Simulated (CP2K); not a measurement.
**C2H5Ge (SMILES C=[CH][GeH2]) at MNDO**

Aim: the energy difference between two shapes of C2H5Ge at MNDO, from 2 runs. 

The results are computed with CP2K 2026.2.

3 further runs of the same task are left out: 1 that didn't finish, 2 set aside as unsound or not needed.

## (1) The system as given

C2H5Ge: 8 atoms, total charge 0, spin state doublet. SMILES: `C=[CH][GeH2]`. The coordinates come from a PBE0-D4/def2-TZVP relaxation.

Bond lengths: C1–C2 1.334 Å, C2–Ge3 1.920 Å, C1–H4 1.086 Å, C1–H5 1.086 Å, C2–H6 1.088 Å, Ge3–H7 1.542 Å, Ge3–H8 1.541 Å. Angles: C1–C2–Ge3 123.7°, C1–C2–H6 118.9°, Ge3–C2–H6 117.3°, C2–C1–H4 121.8°, C2–C1–H5 122.0°, C2–Ge3–H7 111.3°, C2–Ge3–H8 112.6°, H4–C1–H5 116.2°, H7–Ge3–H8 112.0°.

## (2) Energy and forces at MNDO

Input file molecule.xyz:

```xyz
8

C     -0.562400     1.104100    -0.571700
C     -0.575500     0.045900     0.240700
Ge     0.997800    -0.936200     0.736800
H     -1.466900     1.660800    -0.800200
H      0.348900     1.453200    -1.048800
H     -1.514500    -0.250800     0.702400
H      2.146200    -0.697600    -0.264000
H      0.718400    -2.436500     0.948900
```

Input file run.inp:

```
&GLOBAL
 PROJECT run
 RUN_TYPE ENERGY_FORCE
 PRINT_LEVEL MEDIUM
&END GLOBAL

&FORCE_EVAL
 METHOD QUICKSTEP
 &DFT
  MULTIPLICITY 2
  UNRESTRICTED_KOHN_SHAM T
  # Quickstep
  &QS
   METHOD MNDO
   EPS_DEFAULT 1.0E-10
   &SE
    &COULOMB
     CUTOFF [angstrom] 50
     RC_RANGE [angstrom] 0
    &END COULOMB
    &EXCHANGE
     CUTOFF [angstrom] 50
     RC_RANGE [angstrom] 0
    &END EXCHANGE
   &END SE
  &END QS
  # cluster boundary conditions
  &POISSON
   PERIODIC NONE
   POISSON_SOLVER ANALYTIC
  &END POISSON
  &SCF
   SCF_GUESS ATOMIC
   EPS_SCF 1.0E-06
   MAX_SCF 50
   &OT
    MINIMIZER DIIS
    PRECONDITIONER FULL_ALL
   &END OT
   &OUTER_SCF
    EPS_SCF 1.0E-06
    MAX_SCF 5
   &END OUTER_SCF
  &END SCF
  &PRINT
   &MOMENTS
    PERIODIC F
    REFERENCE COM
    MAX_MOMENT 1
   &END MOMENTS
   &MO_CUBES
    NLUMO 3
    NHOMO -1
    WRITE_CUBE F
   &END MO_CUBES
   &HIRSHFELD OFF
   &END HIRSHFELD
  &END PRINT
 &END DFT
 &SUBSYS
  &CELL
   ABC 13.7 14.1 12
   PERIODIC NONE
  &END CELL
  &TOPOLOGY
   COORD_FILE_NAME molecule.xyz
   COORD_FILE_FORMAT XYZ
   &CENTER_COORDINATES
   &END CENTER_COORDINATES
  &END TOPOLOGY
 &END SUBSYS
 &PRINT
  &FORCES ON
  &END FORCES
 &END PRINT
&END FORCE_EVAL
```

Run with:

```
OMP_NUM_THREADS=1 cp2k.psmp -i run.inp -o run.out
```

Output:

```text
CP2K| version string:                                       CP2K version 2026.2
[...]
 GLOBAL| Method name                                                        CP2K
[...]
 GLOBAL| Run type                                                   ENERGY_FORCE
[...]
                             - Atoms:                                          8
[...]
                             - Spherical basis functions:                     17
[...]
 Number of electrons:                                                          9
[...]
     1 OT DIIS     0.15E+00    0.0     0.20913400       -11.3176651914 -1.13E+01
[...]
    16 OT DIIS     0.15E+00    0.0     0.00000078       -14.8785487691 -1.23E-10
  *** SCF run converged in    16 steps ***
  Core-core repulsion energy [eV]:                            731.99820636471202
  Core Hamiltonian energy [eV]:                              -594.16662823279853
  Two-electron integral energy [eV]:                        -1085.39495983073743
  Electronic energy [eV]:                                   -1136.86410814816736
  Total energy [eV]:                                         -404.86590178345523
  Atomic reference energy [eV]:                               406.78038729496677
  Heat of formation [kcal/mol]:                                44.14908820961443
[...]
 SE_DIPOLE| Moment [Debye]         -0.15115531      -0.51525911      -0.80836632
 SE_DIPOLE| Derivative [a.u.]       0.00000000       0.00000000       0.00000000
 *** WARNING in qs_scf_post_se.F:140 :: Printing of MO cube files not ***
 *** implemented for Semi-Empirical method.                           ***
 ENERGY| Total FORCE_EVAL ( QS ) energy [hartree]            -14.878548769139144
 FORCES| Atomic forces [hartree/bohr]
 FORCES|   Atom     x               y               z               |f|
 FORCES|      1 -4.44729249E-03  2.79708353E-03 -3.59162046E-03   6.36410436E-03
 FORCES|      2  2.11042483E-02 -1.44242269E-02  1.17551948E-02   2.81359596E-02
 FORCES|      3 -2.46336467E-03 -7.93555680E-03 -9.23736577E-03   1.24245786E-02
 FORCES|      4 -1.60339699E-04  4.81497780E-03 -3.48716894E-03   5.94727394E-03
 FORCES|      5 -1.99546927E-04  4.98250240E-03 -3.61440701E-03   6.15865953E-03
 FORCES|      6 -3.68394292E-03 -2.79725096E-03  7.62506131E-04   4.68801280E-03
 FORCES|      7 -1.25606535E-02 -3.59082803E-03  1.05749436E-02   1.68075427E-02
 FORCES|      8  2.41089192E-03  1.61532989E-02 -3.16208234E-03   1.66355111E-02
 FORCES| Sum    -1.31838984E-16  1.94289029E-16 -5.27355937E-16
 FORCES| Total atomic force                                       5.77264262E-16
[...]
```

Wall time 1.6 s (1 thread of Intel Xeon 6975P-C (Granite Rapids), shared host); peak memory 0.19 GiB.

## (3) The distorted shape, same level

Input file molecule.xyz:

```xyz
8

C     -0.593384     1.099472    -0.550454
C     -0.598085     0.031316     0.279785
Ge     0.969465    -0.970076     0.696183
H     -1.445579     1.647546    -0.768781
H      0.335628     1.460090    -1.017055
H     -1.487411    -0.256315     0.716425
H      2.134015    -0.706916    -0.232970
H      0.715050    -2.439568     0.932842
```

Input file run.inp:

```
&FORCE_EVAL
  METHOD Quickstep
  &DFT
    MULTIPLICITY 2
    UNRESTRICTED_KOHN_SHAM T
    &QS
      METHOD MNDO
      EPS_DEFAULT 1.0E-10
      &SE
        &COULOMB
          CUTOFF [angstrom] 50
          RC_RANGE [angstrom] 0
        &END COULOMB
        &EXCHANGE
          CUTOFF [angstrom] 50
          RC_RANGE [angstrom] 0
        &END EXCHANGE
      &END SE
    &END QS
    &POISSON
      PERIODIC NONE
      POISSON_SOLVER ANALYTIC
    &END POISSON
    &SCF
      SCF_GUESS ATOMIC
      EPS_SCF 1.0E-06
      MAX_SCF 50
      &OT
        MINIMIZER DIIS
        PRECONDITIONER FULL_ALL
      &END OT
      &OUTER_SCF
        EPS_SCF 1.0E-06
        MAX_SCF 5
      &END OUTER_SCF
    &END SCF
    &PRINT
      &MOMENTS
        PERIODIC F
        REFERENCE COM
        MAX_MOMENT 1
      &END MOMENTS
      &MO_CUBES
        NLUMO 3
        NHOMO -1
        WRITE_CUBE F
      &END MO_CUBES
      &HIRSHFELD OFF
      &END HIRSHFELD
    &END PRINT
  &END DFT
  &SUBSYS
    &CELL
      ABC 13.6 14.1 11.9
      PERIODIC NONE
    &END CELL
    &TOPOLOGY
      COORD_FILE_NAME molecule.xyz
      COORD_FILE_FORMAT XYZ
      &CENTER_COORDINATES
      &END CENTER_COORDINATES
    &END TOPOLOGY
  &END SUBSYS
  &PRINT
    &FORCES ON
    &END FORCES
  &END PRINT
&END FORCE_EVAL
&GLOBAL
  PROJECT_NAME run
  RUN_TYPE ENERGY_FORCE
  PRINT_LEVEL MEDIUM
&END GLOBAL
```

Run with:

```
OMP_NUM_THREADS=1 cp2k.psmp -i run.inp -o run.out
```

Output:

```text
CP2K| version string:                                       CP2K version 2026.2
[...]
 GLOBAL| Method name                                                        CP2K
[...]
 GLOBAL| Run type                                                   ENERGY_FORCE
[...]
                             - Atoms:                                          8
[...]
                             - Spherical basis functions:                     17
[...]
 Number of electrons:                                                          9
[...]
     1 OT DIIS     0.15E+00    0.0     0.21146228       -11.2592212079 -1.13E+01
[...]
    20 OT DIIS     0.15E+00    0.0     0.00000049       -14.8748366779 -1.94E-08
  *** SCF run converged in    20 steps ***
  Core-core repulsion energy [eV]:                            736.00860157353736
  Core Hamiltonian energy [eV]:                              -595.02782183530087
  Two-electron integral energy [eV]:                        -1091.49134076586415
  Electronic energy [eV]:                                   -1140.77349221823283
  Total energy [eV]:                                         -404.76489064469541
  Atomic reference energy [eV]:                               406.78038729496677
  Heat of formation [kcal/mol]:                                46.47846059109452
[...]
 SE_DIPOLE| Moment [Debye]         -0.04739425      -0.38332612      -0.52119422
 SE_DIPOLE| Derivative [a.u.]       0.00000000       0.00000000       0.00000000
 *** WARNING in qs_scf_post_se.F:140 :: Printing of MO cube files not ***
 *** implemented for Semi-Empirical method.                           ***
 ENERGY| Total FORCE_EVAL ( QS ) energy [hartree]            -14.874836677827687
 FORCES| Atomic forces [hartree/bohr]
 FORCES|   Atom     x               y               z               |f|
 FORCES|      1  3.88624578E-02 -2.25769290E-02  1.13653289E-02   4.63592391E-02
 FORCES|      2  5.72361871E-02  9.45869143E-03 -2.39743610E-02   6.27711553E-02
 FORCES|      3 -7.17730600E-04 -9.13407794E-04  2.35325979E-03   2.62436329E-03
 FORCES|      4 -3.54836278E-02  2.55066384E-02 -1.17337162E-02   4.52477241E-02
 FORCES|      5 -7.27808588E-03 -3.47847292E-04  3.01280767E-04   7.29261969E-03
 FORCES|      6 -4.49030864E-02 -1.57870491E-02  2.20112139E-02   5.24405533E-02
 FORCES|      7 -7.78568751E-03 -2.61242569E-03  3.20227118E-03   8.81454699E-03
 FORCES|      8  6.95733577E-05  7.27232896E-03 -3.52527732E-03   8.08202878E-03
 FORCES| Sum    -1.94289029E-16  2.49800181E-16 -9.71445147E-17
 FORCES| Total atomic force                                       3.31036877E-16
[...]
```

Run time: 1.8 s. Hardware: 1 thread of Intel Xeon 6975P-C (Granite Rapids), shared host; peak memory 0.19 GiB.

## (4) What came out

Level: MNDO.

```
                                                  quantity          value
                                 first shape: total energy   -14.87855 Eh
                                first shape: dipole moment         0.97 D
    first shape: heat of formation at this unrelaxed shape  44.1 kcal/mol
                     first shape: largest force on an atom     1.447 eV/Å
                             distorted shape: total energy   -14.87484 Eh
                            distorted shape: dipole moment         0.65 D
distorted shape: heat of formation at this unrelaxed shape  46.5 kcal/mol
                 distorted shape: largest force on an atom     3.228 eV/Å
                    energy change with the atoms displaced       0.101 eV
```

What this shows: With the atoms displaced the energy rises by 0.10 eV (9.7 kJ/mol). The first shape isn't relaxed at this level, so the change isn't measured from a minimum. The largest force (first shape) is 1.45 eV/Å: the shape isn't a stationary point for this species at this level.
